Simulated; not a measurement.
# Ho3F2: a trial structure relaxed, part 3 of 4

Aim: relax a trial structure of Ho3F2 and see where it ends.

DFT PBE, scalar-relativistic, plane waves, PAW; 4f electrons in the core of a trivalent norm-conserving potential. The steps go on from the part before.

## (4) Final relaxation

The end of the coarse run is made exact in the group found at a tolerance of 0.06 Å and reduced to its primitive cell.

The input, input.yaml:

```yaml
crystal:
  lattice:
    - [3.7942618574, 0.0, 0.0]
    - [-1.8971309287, 3.2859271571, 0.0]
    - [0.0, 0.0, 9.0468221881]
  atoms:
    - { symbol: Ho, position: [0.0, 0.0, 0.0] }
    - { symbol: Ho, position: [0.3333333333, 0.6666666667, 0.6588787161] }
    - { symbol: Ho, position: [0.6666666667, 0.3333333333, 0.3411212839] }
    - { symbol: F, position: [0.3333333333, 0.6666666667, 0.9290182198] }
    - { symbol: F, position: [0.6666666667, 0.3333333333, 0.0709817802] }
basis:
  ecutwfc: 690
kpoints:
  mp_grid: { grid: [12, 12, 4] }
hamiltonian:
  xc: pbe
  pseudopotentials:
    kind: paw
    paw: { Ho: "pseudopotentials/pbe/nc/lanthanide_3plus/Ho.nc.paw" }
scf:
  occupations: { method: gaussian, width: 0.1 }
output:
  forces: true
  stress: true
  eigenvalues: true
relax:
  adjacent_minimum: "off"
  f_tol: 0.01
  max_steps: 80
  cell: { stress_tol: 0.05 }
```

Started as:

```bash
> dft run input.yaml --threads 1 --pin off --max-ram 2560MiB --backend cpu --events-out ev --progress --plain --runs-dir out
```

The program printed:

```text
Warning: RAYON_NUM_THREADS=1 ignored (pool sized by the plan → 1); use --threads N
Ho: read from a norm-conserving record beside PAW files; such a site has no one-centre terms, and under a hybrid no exact exchange with its core (scaled_semilocal), whatever hamiltonian.pseudopotentials.frozen_core_exchange says
Engine: dft, aarch64-unknown-linux-gnu
Pseudopotentials: kind: paw
Pseudopotential: Ho, nc, valence charge 11, recommended cutoff 680.284656 eV (normal), <dir>
Pseudopotential: F, paw, valence charge 7, recommended cutoff 420 eV (normal), F.paw
Functional definition: PBE
  parameter kappa = 0.804
  parameter beta = 0.06672455060314922
  exchange = pbe_x(kappa = kappa, mu = beta*pi^2/3)
  correlation = pbe_c(beta = beta)
Crystal: 5 atoms, lattice volume = 112.793 Å³
Basis set: ecut = 690 eV, 4617 PW (Γ), exchange–correlation on 72×72×160 points (8 copies of the dense FFT grid, shifted against one another)
Bands: 29, of which v1, the nominal top of the filled ones, is band 24 counted from 1 (23 counted from 0)
Symmetry: 12 space group operations
Space group: P-3m1 (ITA 164), of the structure as read, at distance tolerance 4.8e-5 Å
k-points: 69 of 576
Non-local potential: Ho, projectors of the file, l = 0: 2, l = 1: 2, l = 2: 2, l = 3: 1
Non-local potential: F, projectors of the file, l = 0: 2, l = 1: 2, l = 2: 1
PAW form: soft (Blöchl's): semilocal exchange-correlation on the pseudo side does not see the compensation charge
PAW one-centre angular grid: F, 110 points (default); XC on 64 Gauss nodes
Initial density: superposition of atomic densities (chi_scale 0.1, normalization cell, long waves of neutral atoms (reshape's long-wave potential 3.77 eV rms, cloud 2.49 Å wide))
Initial wavefunctions: pseudopotential atomic-orbital guess
Functional: x = pbe(κ = 0.804, μ = 0.2195149727645171), c = pbe(β = 0.06672455060314922)
SCF iter   1: F=—  HF=-5256.349047 eV  |F-HF|=—  |Δ(HF+E_count)|=         —  Δρ=4.47e-1  dr2=5.94e2  ethr=3.10e-3  ⟨swp⟩=6.4  Hψ=9575  notcnv=0
preconditioner: auto → Kerker (q_TF=auto, 2.358 Å⁻¹)  [metal: Δε(μ)=0.007 eV  Ē_g=2.972 eV  σ=0.100 eV  W_gap=0.04  n_scr=24 (ndim 8)  ℏωp=15.2 eV  f_vac=0.000  D(μ)=6.75/eV (n_scr^D=50)]
SCF iter   2: F=—  HF=-5231.327034 eV  |F-HF|=—  |Δ(HF+E_count)|=    2.50e1  Δρ=8.68e-2  dr2=3.71e1  ethr=3.10e-3  ⟨swp⟩=5.0  Hψ=6629  notcnv=0  defer=32
SCF iter   3: F=—  HF=-5229.017176 eV  |F-HF|=—  |Δ(HF+E_count)|=    2.31e0  Δρ=5.64e-2  dr2=2.07e1  ethr=3.10e-3  ⟨swp⟩=3.7  Hψ=3904  notcnv=0  defer=38
SCF iter   4: F=—  HF=-5226.246916 eV  |F-HF|=—  |Δ(HF+E_count)|=    2.77e0  Δρ=3.41e-2  dr2=4.35e0  ethr=3.10e-3  ⟨swp⟩=5.9  Hψ=5098  notcnv=0  defer=35
SCF iter   5: F=—  HF=-5225.982170 eV  |F-HF|=—  |Δ(HF+E_count)|=   2.65e-1  Δρ=2.49e-2  dr2=3.35e0  ethr=3.10e-3  ⟨swp⟩=3.5  Hψ=2952  notcnv=0  defer=22
SCF iter   6: F=—  HF=-5225.274870 eV  |F-HF|=—  |Δ(HF+E_count)|=   7.07e-1  Δρ=8.09e-3  dr2=1.14e-1  ethr=3.10e-3  ⟨swp⟩=6.4  Hψ=4900  notcnv=0  defer=40
SCF iter   7: F=—  HF=-5225.287291 eV  |F-HF|=—  |Δ(HF+E_count)|=   1.24e-2  Δρ=5.10e-3  dr2=1.49e-1  ethr=2.42e-4  ⟨swp⟩=3.7  Hψ=4453  notcnv=0  defer=35
SCF iter   8: F=—  HF=-5225.263573 eV  |F-HF|=—  |Δ(HF+E_count)|=   2.37e-2  Δρ=2.79e-3  dr2=1.95e-2  ethr=2.42e-4  ⟨swp⟩=2.4  Hψ=2365  notcnv=0  defer=31
SCF iter   9: F=—  HF=-5225.262948 eV  |F-HF|=—  |Δ(HF+E_count)|=   6.25e-4  Δρ=5.47e-4  dr2=1.24e-3  ethr=4.15e-5  ⟨swp⟩=2.7  Hψ=3752  notcnv=0  defer=31
SCF iter  10: F=—  HF=-5225.262977 eV  |F-HF|=—  |Δ(HF+E_count)|=   2.96e-5  Δρ=1.34e-4  dr2=3.52e-5  ethr=2.64e-6  ⟨swp⟩=2.8  Hψ=3739  notcnv=0  defer=29
SCF iter  11: F=—  HF=-5225.262846 eV  |F-HF|=—  |Δ(HF+E_count)|=   1.31e-4  Δρ=3.10e-5  dr2=2.41e-6  ethr=7.49e-8  ⟨swp⟩=3.1  Hψ=4040  notcnv=0  defer=29
SCF iter  12: F=—  HF=-5225.262846 eV  |F-HF|=—  |Δ(HF+E_count)|=   5.12e-8  Δρ=8.42e-6  dr2=1.59e-7  ethr=5.14e-9  ⟨swp⟩=2.3  Hψ=3232  notcnv=0  defer=29
SCF iter  13: F=-5225.262846 eV  HF=-5225.262846 eV  |F-HF|=7.47e-9  |Δ(HF+E_count)|=   1.73e-8  Δρ=3.03e-6  dr2=1.29e-8  ethr=2.13e-10  ⟨swp⟩=17.9  Hψ=17873  notcnv=0
SCF 1 converged in 13 iterations: F = -5225.262846 eV  dr2 = 1.29e-8
relax step   1: F+E_penalty+E_count = -5225.26284625 eV  Δ(F+E_penalty+E_count) = +0.000e0 eV  max|allowed force component| = 3.245e-2 eV/Å  Δτ_max = 0.0000 Å  P = +0.081 GPa  Ω = 112.793 Å³  (13 SCF iters, dr2 threshold 1.00e-7 eV, accepted)
Crystal: 5 atoms, lattice volume = 112.351 Å³
Initial density: handed on by an earlier stage of this run
Initial wavefunctions: those handed on with the density
iter 1 solved again at ethr=4.63e-4 eV; its pass at ethr=3.10e-3 eV (dr2=2.18e-1 eV) is discarded
SCF iter   1: F=—  HF=-5225.285408 eV  |F-HF|=—  |Δ(HF+E_count)|=         —  Δρ=4.46e-3  dr2=2.22e-1  ethr=4.63e-4  ⟨swp⟩=1.0  Hψ=10873  notcnv=0
preconditioner: auto → Kerker (q_TF=auto, 2.359 Å⁻¹)  [metal: Δε(μ)=0.018 eV  Ē_g=7.402 eV  σ=0.100 eV  W_gap=0.10  n_scr=24 (ndim 8)  ℏωp=15.3 eV  f_vac=0.000  D(μ)=3.23/eV (n_scr^D=24)]
SCF iter   2: F=—  HF=-5225.269275 eV  |F-HF|=—  |Δ(HF+E_count)|=   1.61e-2  Δρ=2.44e-3  dr2=8.32e-2  ethr=4.63e-4  ⟨swp⟩=1.0  Hψ=2002  notcnv=0
SCF iter   3: F=—  HF=-5225.260305 eV  |F-HF|=—  |Δ(HF+E_count)|=   8.97e-3  Δρ=1.05e-3  dr2=1.57e-3  ethr=1.77e-4  ⟨swp⟩=1.9  Hψ=2176  notcnv=0
SCF iter   4: F=—  HF=-5225.260154 eV  |F-HF|=—  |Δ(HF+E_count)|=   1.51e-4  Δρ=5.24e-4  dr2=3.80e-4  ethr=3.34e-6  ⟨swp⟩=3.1  Hψ=4558  notcnv=0
SCF iter   5: F=—  HF=-5225.260080 eV  |F-HF|=—  |Δ(HF+E_count)|=   7.45e-5  Δρ=1.95e-4  dr2=1.39e-4  ethr=8.09e-7  ⟨swp⟩=2.2  Hψ=3079  notcnv=0
SCF iter   6: F=—  HF=-5225.260056 eV  |F-HF|=—  |Δ(HF+E_count)|=   2.40e-5  Δρ=8.40e-5  dr2=2.81e-5  ethr=2.96e-7  ⟨swp⟩=1.2  Hψ=2133  notcnv=0
SCF iter   7: F=—  HF=-5225.259952 eV  |F-HF|=—  |Δ(HF+E_count)|=   1.04e-4  Δρ=1.76e-5  dr2=1.31e-6  ethr=5.98e-8  ⟨swp⟩=2.0  Hψ=3307  notcnv=0
SCF iter   8: F=—  HF=-5225.259952 eV  |F-HF|=—  |Δ(HF+E_count)|=   6.50e-8  Δρ=7.16e-6  dr2=7.79e-8  ethr=2.78e-9  ⟨swp⟩=2.1  Hψ=3462  notcnv=0
SCF iter   9: F=-5225.259952 eV  HF=-5225.259952 eV  |F-HF|=2.08e-9  |Δ(HF+E_count)|=   1.34e-8  Δρ=1.48e-6  dr2=3.07e-9  ethr=1.40e-10  ⟨swp⟩=10.6  Hψ=12251  notcnv=0
SCF 2 converged in 9 iterations: F = -5225.259952 eV  dr2 = 3.07e-9
relax step   2: F+E_penalty+E_count = -5225.25995161 eV  Δ(F+E_penalty+E_count) = +2.895e-3 eV  max|allowed force component| = 9.925e-2 eV/Å  Δτ_max = 0.0267 Å  P = +0.247 GPa  Ω = 112.351 Å³  energy of the carried Pulay correction = +2.543e-5 eV  (9 SCF iters, dr2 threshold 6.58e-8 eV, rejected (line search))
Crystal: 5 atoms, lattice volume = 112.754 Å³
iter 1 solved again at ethr=4.01e-4 eV; its pass at ethr=3.10e-3 eV (dr2=1.89e-1 eV) is discarded
SCF iter   1: F=—  HF=-5225.282624 eV  |F-HF|=—  |Δ(HF+E_count)|=         —  Δρ=4.00e-3  dr2=1.89e-1  ethr=4.01e-4  ⟨swp⟩=1.0  Hψ=10776  notcnv=0
preconditioner: auto → Kerker (q_TF=auto, 2.358 Å⁻¹)  [metal: Δε(μ)=0.017 eV  Ē_g=7.550 eV  σ=0.100 eV  W_gap=0.10  n_scr=24 (ndim 8)  ℏωp=15.2 eV  f_vac=0.000  D(μ)=3.99/eV (n_scr^D=36)]
SCF iter   2: F=—  HF=-5225.269605 eV  |F-HF|=—  |Δ(HF+E_count)|=   1.30e-2  Δρ=2.10e-3  dr2=6.26e-2  ethr=4.01e-4  ⟨swp⟩=1.0  Hψ=2001  notcnv=0
SCF iter   3: F=—  HF=-5225.263311 eV  |F-HF|=—  |Δ(HF+E_count)|=   6.29e-3  Δρ=8.77e-4  dr2=1.43e-3  ethr=1.33e-4  ⟨swp⟩=1.9  Hψ=2145  notcnv=0
SCF iter   4: F=—  HF=-5225.263171 eV  |F-HF|=—  |Δ(HF+E_count)|=   1.40e-4  Δρ=4.23e-4  dr2=2.55e-4  ethr=3.03e-6  ⟨swp⟩=2.8  Hψ=4201  notcnv=0
SCF iter   5: F=—  HF=-5225.263116 eV  |F-HF|=—  |Δ(HF+E_count)|=   5.44e-5  Δρ=1.26e-4  dr2=6.01e-5  ethr=5.44e-7  ⟨swp⟩=2.4  Hψ=3322  notcnv=0
SCF iter   6: F=—  HF=-5225.263053 eV  |F-HF|=—  |Δ(HF+E_count)|=   6.36e-5  Δρ=4.72e-5  dr2=4.27e-6  ethr=1.28e-7  ⟨swp⟩=2.6  Hψ=3205  notcnv=0
SCF iter   7: F=—  HF=-5225.262981 eV  |F-HF|=—  |Δ(HF+E_count)|=   7.12e-5  Δρ=1.38e-5  dr2=4.92e-7  ethr=9.08e-9  ⟨swp⟩=2.2  Hψ=3458  notcnv=0
SCF iter   8: F=—  HF=-5225.262981 eV  |F-HF|=—  |Δ(HF+E_count)|=   8.22e-8  Δρ=4.59e-6  dr2=1.79e-8  ethr=1.05e-9  ⟨swp⟩=2.4  Hψ=3396  notcnv=0
SCF iter   9: F=—  HF=-5225.262981 eV  |F-HF|=—  |Δ(HF+E_count)|=   2.52e-9  Δρ=8.15e-7  dr2=1.49e-9  ethr=3.80e-11  ⟨swp⟩=2.3  Hψ=3824  notcnv=0
SCF iter  10: F=—  HF=-5225.262981 eV  |F-HF|=—  |Δ(HF+E_count)|=  7.64e-11  Δρ=2.24e-7  dr2=6.69e-11  ethr=3.17e-12  ⟨swp⟩=2.2  Hψ=3133  notcnv=0
SCF iter  11: F=-5225.262981 eV  HF=-5225.262981 eV  |F-HF|=4.55e-12  |Δ(HF+E_count)|=  6.37e-12  Δρ=5.15e-8  dr2=6.17e-12  ethr=1.00e-12  ⟨swp⟩=9.4  Hψ=12019  notcnv=0
SCF 3 converged in 11 iterations: F = -5225.262981 eV  dr2 = 6.17e-12
relax step   3: F+E_penalty+E_count = -5225.26298134 eV  Δ(F+E_penalty+E_count) = -1.351e-4 eV  max|allowed force component| = 1.828e-2 eV/Å  Δτ_max = 0.0042 Å  P = +0.089 GPa  Ω = 112.754 Å³  energy of the carried Pulay correction = +2.204e-6 eV  (11 SCF iters, accepted)
Crystal: 5 atoms, lattice volume = 112.867 Å³
iter 1 solved again at ethr=6.42e-7 eV; its pass at ethr=3.10e-3 eV (dr2=3.02e-4 eV) is discarded
SCF iter   1: F=—  HF=-5225.263340 eV  |F-HF|=—  |Δ(HF+E_count)|=         —  Δρ=5.04e-4  dr2=3.06e-4  ethr=6.42e-7  ⟨swp⟩=2.5  Hψ=11780  notcnv=0
preconditioner: auto → Kerker (q_TF=auto, 2.358 Å⁻¹)  [metal: Δε(μ)=0.008 eV  Ē_g=7.474 eV  σ=0.100 eV  W_gap=0.05  n_scr=24 (ndim 8)  ℏωp=15.2 eV  f_vac=0.000  D(μ)=3.46/eV (n_scr^D=24)]
SCF iter   2: F=—  HF=-5225.263278 eV  |F-HF|=—  |Δ(HF+E_count)|=   6.16e-5  Δρ=2.65e-4  dr2=1.11e-4  ethr=6.42e-7  ⟨swp⟩=1.1  Hψ=2041  notcnv=0
SCF iter   3: F=—  HF=-5225.263256 eV  |F-HF|=—  |Δ(HF+E_count)|=   2.24e-5  Δρ=5.44e-5  dr2=1.40e-6  ethr=2.36e-7  ⟨swp⟩=2.0  Hψ=2906  notcnv=0
SCF iter   4: F=—  HF=-5225.263121 eV  |F-HF|=—  |Δ(HF+E_count)|=   1.34e-4  Δρ=1.79e-5  dr2=5.29e-7  ethr=2.99e-9  ⟨swp⟩=3.4  Hψ=4559  notcnv=0
SCF iter   5: F=—  HF=-5225.263121 eV  |F-HF|=—  |Δ(HF+E_count)|=   4.51e-8  Δρ=1.16e-5  dr2=1.53e-7  ethr=1.13e-9  ⟨swp⟩=2.3  Hψ=3349  notcnv=0
SCF iter   6: F=—  HF=-5225.263121 eV  |F-HF|=—  |Δ(HF+E_count)|=   1.97e-8  Δρ=8.51e-6  dr2=5.31e-8  ethr=1.00e-10  ⟨swp⟩=9.7  Hψ=12368  notcnv=0
SCF iter   7: F=-5225.263121 eV  HF=-5225.263121 eV  |F-HF|=1.57e-9  |Δ(HF+E_count)|=   1.57e-8  Δρ=1.29e-6  dr2=2.35e-9  ethr=1.00e-10  ⟨swp⟩=6.0  Hψ=8394  notcnv=0
SCF 4 converged in 7 iterations: F = -5225.263121 eV  dr2 = 2.35e-9
relax step   4: F+E_penalty+E_count = -5225.26312128 eV  Δ(F+E_penalty+E_count) = -1.399e-4 eV  max|allowed force component| = 6.304e-3 eV/Å  Δτ_max = 0.0033 Å  P = +0.048 GPa  Ω = 112.867 Å³  energy of the carried Pulay correction = -4.267e-6 eV  (7 SCF iters, dr2 threshold 4.72e-8 eV, accepted)
Crystal: 5 atoms, lattice volume = 113.020 Å³
iter 1 solved again at ethr=3.34e-7 eV; its pass at ethr=3.10e-3 eV (dr2=1.57e-4 eV) is discarded
SCF iter   1: F=—  HF=-5225.263320 eV  |F-HF|=—  |Δ(HF+E_count)|=         —  Δρ=2.17e-4  dr2=1.72e-4  ethr=3.34e-7  ⟨swp⟩=3.7  Hψ=14070  notcnv=0
preconditioner: auto → Kerker (q_TF=auto, 2.357 Å⁻¹)  [metal: Δε(μ)=0.008 eV  Ē_g=7.474 eV  σ=0.100 eV  W_gap=0.04  n_scr=24 (ndim 8)  ℏωp=15.2 eV  f_vac=0.000  D(μ)=3.49/eV (n_scr^D=36)]
SCF iter   2: F=—  HF=-5225.263298 eV  |F-HF|=—  |Δ(HF+E_count)|=   2.21e-5  Δρ=1.11e-4  dr2=7.51e-5  ethr=3.34e-7  ⟨swp⟩=1.1  Hψ=2006  notcnv=0
SCF iter   3: F=—  HF=-5225.263218 eV  |F-HF|=—  |Δ(HF+E_count)|=   8.02e-5  Δρ=4.07e-5  dr2=1.15e-5  ethr=1.60e-7  ⟨swp⟩=2.1  Hψ=2463  notcnv=0
SCF iter   4: F=—  HF=-5225.263148 eV  |F-HF|=—  |Δ(HF+E_count)|=   7.01e-5  Δρ=1.97e-5  dr2=5.10e-7  ethr=2.45e-8  ⟨swp⟩=2.2  Hψ=2995  notcnv=0
SCF iter   5: F=—  HF=-5225.263148 eV  |F-HF|=—  |Δ(HF+E_count)|=   3.00e-8  Δρ=5.39e-6  dr2=3.66e-8  ethr=1.09e-9  ⟨swp⟩=2.2  Hψ=3649  notcnv=0
SCF iter   6: F=-5225.263148 eV  HF=-5225.263148 eV  |F-HF|=1.23e-9  |Δ(HF+E_count)|=   7.12e-9  Δρ=1.62e-6  dr2=3.79e-9  ethr=4.53e-11  ⟨swp⟩=8.7  Hψ=11286  notcnv=0
SCF 5 converged in 6 iterations: F = -5225.263148 eV  dr2 = 3.79e-9
relax step   5: F+E_penalty+E_count = -5225.26314766 eV  Δ(F+E_penalty+E_count) = -2.638e-5 eV  max|allowed force component| = 3.687e-3 eV/Å  Δτ_max = 0.0016 Å  P = -0.025 GPa  Ω = 113.020 Å³  energy of the carried Pulay correction = -1.302e-5 eV  (6 SCF iters, dr2 threshold 2.13e-8 eV, accepted)
Initial wavefunctions: pseudopotential atomic-orbital guess (no wavefunctions were taken with the density)
iter 1 solved again at ethr=3.81e-7 eV; its pass at ethr=3.10e-3 eV (dr2=1.79e-4 eV) is discarded
SCF iter   1: F=—  HF=-5225.263298 eV  |F-HF|=—  |Δ(HF+E_count)|=         —  Δρ=9.26e-6  dr2=1.23e-8  ethr=3.81e-7  ⟨swp⟩=4.6  Hψ=16066  notcnv=0
eigensolver tolerance schedule: the retry pair's looser diagonalisation over-reported the residual by 14534.49 of it (diagonalisation noise at an unbounded share of the residual, at the tolerance the schedule requests for it); recorded, not acted on — ethr = c·dr2/N_el stays at c = 1.0e-1
preconditioner: auto → Kerker (q_TF=auto, 2.357 Å⁻¹)  [metal: Δε(μ)=0.009 eV  Ē_g=7.467 eV  σ=0.100 eV  W_gap=0.05  n_scr=24 (ndim 8)  ℏωp=15.2 eV  f_vac=0.000  D(μ)=3.48/eV (n_scr^D=24)]
SCF iter   2: F=—  HF=-5225.263162 eV  |F-HF|=—  |Δ(HF+E_count)|=   1.36e-4  Δρ=4.67e-6  dr2=2.88e-9  ethr=2.62e-11  ⟨swp⟩=5.0  Hψ=7202  notcnv=0
SCF iter   3: F=—  HF=-5225.263162 eV  |F-HF|=—  |Δ(HF+E_count)|=   1.38e-7  Δρ=2.64e-6  dr2=1.32e-9  ethr=6.13e-12  ⟨swp⟩=2.1  Hψ=2685  notcnv=0
SCF iter   4: F=—  HF=-5225.263162 eV  |F-HF|=—  |Δ(HF+E_count)|=   6.46e-8  Δρ=3.94e-7  dr2=1.52e-10  ethr=2.80e-12  ⟨swp⟩=2.3  Hψ=3181  notcnv=0
SCF iter   5: F=-5225.263162 eV  HF=-5225.263162 eV  |F-HF|=9.45e-10  |Δ(HF+E_count)|=  7.62e-10  Δρ=3.25e-7  dr2=1.61e-11  ethr=1.00e-12  ⟨swp⟩=9.1  Hψ=10784  notcnv=0
SCF 6 converged in 5 iterations: F = -5225.263162 eV  dr2 = 1.61e-11
relax step   6: F+E_penalty+E_count = -5225.26316204 eV  Δ(F+E_penalty+E_count) = -1.439e-5 eV  max|allowed force component| = 3.687e-3 eV/Å  Δτ_max = 0.0000 Å  P = -0.025 GPa  Ω = 113.020 Å³  stress off target by 3.66e-2 GPa  SCF on the basis re-selected at this cell (its energy is not comparable with the rows above)  (5 SCF iters)
basis re-selected at this cell: Δ(F+E_penalty+E_count) = -1.439e-5 eV, ΔP = +0.000 GPa vs the last step (what re-selecting the basis moved, of the pressure what is left beyond the Pulay correction that the steps carried, after the strain that the cell walked since its last selection, with what the two solves' SCF thresholds leave and, on support functions, any second-order correction that the steps lacked; it is no measure of the basis error at this ecutwfc). This SCF's stress stands 3.66e-2 GPa from its target on what of the cell is left free (relax.cell.stress_tol is 5.00e-2 GPa) and its largest allowed force component is 3.69e-3 eV/Å (relax.f_tol is 1.00e-2 eV/Å): within both
SCF converged after 5 iterations
Free energy (F): -5225.263162 eV
Harris-Foulkes:  -5225.263162 eV  (|F-HF|=9.45e-10)
Internal energy: -5225.245744 eV  (E = F + TS)
E sigma→0 (E₀):  -5225.254453 eV
Entropy (-TS):   -0.017419 eV (-3.484 meV/atom)
Fermi energy:    10.028605 eV
--- Per-component energies (eV) ---
  E_band       = -501.322010
  E_kinetic    = 1296.442227
  E_local      = -3878.489543  (includes V_loc(G=0)·N_el)
  E_nonlocal   = 190.398156
  E_hartree    = 1418.931138
  E_xc         = -1063.112306
  E_vxc        = -814.596038  (∫ρ·V_xc dr)
  E_paw        = -401.773775  (= ΣΔE_a)
  E_vpaw       = -132.939407  (= ΣTr[D̂ρ^β])
  E_aug_tail   = 0.000379  (compensation charges beyond the density's cutoff)
  E_ewald      = -2787.642020
  E_smearing   = -0.017419  (= −TS)
  E_closure    = 0.000000  (closes the sum)
  Σ components = -5225.263162   (vs F -5225.263162, Δ=0.00e0)
--- Forces (eV/Å), atoms counted from 1 ---
  atom   1  Ho     0.00000000    -0.00000000     0.00000000
  atom   2  Ho     0.00000000    -0.00000000     0.00073742
  atom   3  Ho    -0.00000000     0.00000000    -0.00073742
  atom   4  F      0.00000000    -0.00000000     0.00368671
  atom   5  F     -0.00000000     0.00000000    -0.00368671
  max |Σ_I F_I| component: 3.47e-18 eV/Å
--- Stress (GPa, compression-positive) ---
       -0.018981      -0.000000       0.000000
       -0.000000      -0.018981       0.000000
        0.000000       0.000000      -0.036589
  P = ⅓ Tr σ = -0.0249 GPa (-0.249 kbar)
--- Band table (eV; the first three rows and the last of 69) ---
  k-point 0: bands = ["-40.7616", "-39.7009", "-39.6840", "-17.7017", "-17.3660", "-15.6594", "-15.6594", "-14.9652", "-14.6069", "-14.3522", "-14.3255", "-14.3255", "-14.2856", "-14.2856", "-0.2028", "-0.2028", "0.8305", "1.3472", "2.1427", "2.1427", "5.6648", "7.3978", "9.4979", "11.3046", "11.3046", "11.7266", "11.7266", "11.9736", "12.2866"]
  k-point 1: bands = ["-40.7616", "-39.7010", "-39.6840", "-17.7004", "-17.3679", "-15.6594", "-15.6594", "-14.9705", "-14.5858", "-14.3677", "-14.3253", "-14.3253", "-14.2858", "-14.2858", "-0.2027", "-0.2027", "0.8440", "1.3282", "2.1425", "2.1425", "5.7917", "7.1153", "9.8439", "11.3206", "11.3206", "11.4137", "11.7833", "11.7833", "12.4831"]
  k-point 2: bands = ["-40.7616", "-39.7010", "-39.6840", "-17.6990", "-17.3698", "-15.6594", "-15.6594", "-14.9755", "-14.5617", "-14.3864", "-14.3251", "-14.3251", "-14.2860", "-14.2860", "-0.2026", "-0.2026", "0.8585", "1.3081", "2.1422", "2.1422", "5.9733", "6.8088", "10.3282", "10.9017", "11.3356", "11.3356", "11.8731", "11.8731", "12.3107"]
  k-point 68: bands = ["-40.7361", "-39.6799", "-39.6799", "-18.1857", "-18.1857", "-15.3906", "-14.9283", "-14.9283", "-14.4963", "-14.4963", "-14.4956", "-14.4227", "-14.3129", "-14.3129", "0.0526", "0.7037", "0.7037", "1.7766", "1.7766", "2.0358", "9.2060", "9.5885", "9.8461", "9.8461", "10.1223", "10.1223", "10.4253", "12.5085", "12.5085"]
--- Relaxed structure (5 steps of the walk, 4 accepted, 1 SCFs on fresh bases) ---
  F+E_penalty+E_count = -5225.26316204 eV   max|allowed force component| = 3.687e-3 eV/Å   (the final SCF, on the basis selected at the relaxed cell)
  cell:  # Å, volume = 113.0196 Å³
    - [3.7956726353522496, 0.0, 0.0]
    - [-1.8978363176761248, 3.2871489266644764, -1.7463986696685445e-34]
    - [0.0, -4.80818882422349e-34, 9.058273824279901]
  atoms:
    - { symbol: Ho, position: [1.3817284121324674e-37, -3.0526803083002694e-37, 1.0053823416929744e-87] }
    - { symbol: Ho, position: [0.3333333333333333, 0.6666666666666666, 0.6580719451303015] }
    - { symbol: Ho, position: [0.6666666666666666, 0.3333333333333333, 0.3419280548696987] }
    - { symbol: F, position: [0.3333333333333333, 0.6666666666666666, 0.9293107115211502] }
    - { symbol: F, position: [0.6666666666666666, 0.3333333333333333, 0.07068928847885005] }
```

It took 2.4 min on 1 thread of Arm Neoverse V2, shared host; peak memory 0.63 GiB.

The steps of the relaxation:

```csv
step,E - E(step 1) (eV/cell),largest force component (eV/Å),pressure (GPa),volume (Å³)
1,0.0000,0.0325,0.08,112.79
2,0.0029,0.0993,0.25,112.35
3,-0.0001,0.0183,0.09,112.75
4,-0.0003,0.0063,0.05,112.87
5,-0.0003,0.0037,-0.03,113.02
6,-0.0003,0.0037,-0.02,113.02
```

Step 1 is the start. Step 6 repeats the geometry before it on a plane-wave basis chosen anew for that cell, so its energy need not be comparable with the rows above. Step 2 was tried and not accepted.

|  | before | after | change |
| --- | --- | --- | --- |
| a (Å) | 3.794 | 3.796 | 0.0 % |
| b (Å) | 3.794 | 3.796 | 0.0 % |
| c (Å) | 9.047 | 9.058 | +0.1 % |
| volume (Å³/atom) | 22.56 | 22.60 | +0.2 % |
| shortest distance (Å) | 2.283 | 2.283 | 0.0 % |
| space group (0.01 Å) | P-3m1 | P-3m1 | same |

The run keeps the 12 symmetry operations of the start, so it could not have lowered the symmetry.

(Continued in part 4 of 4.)
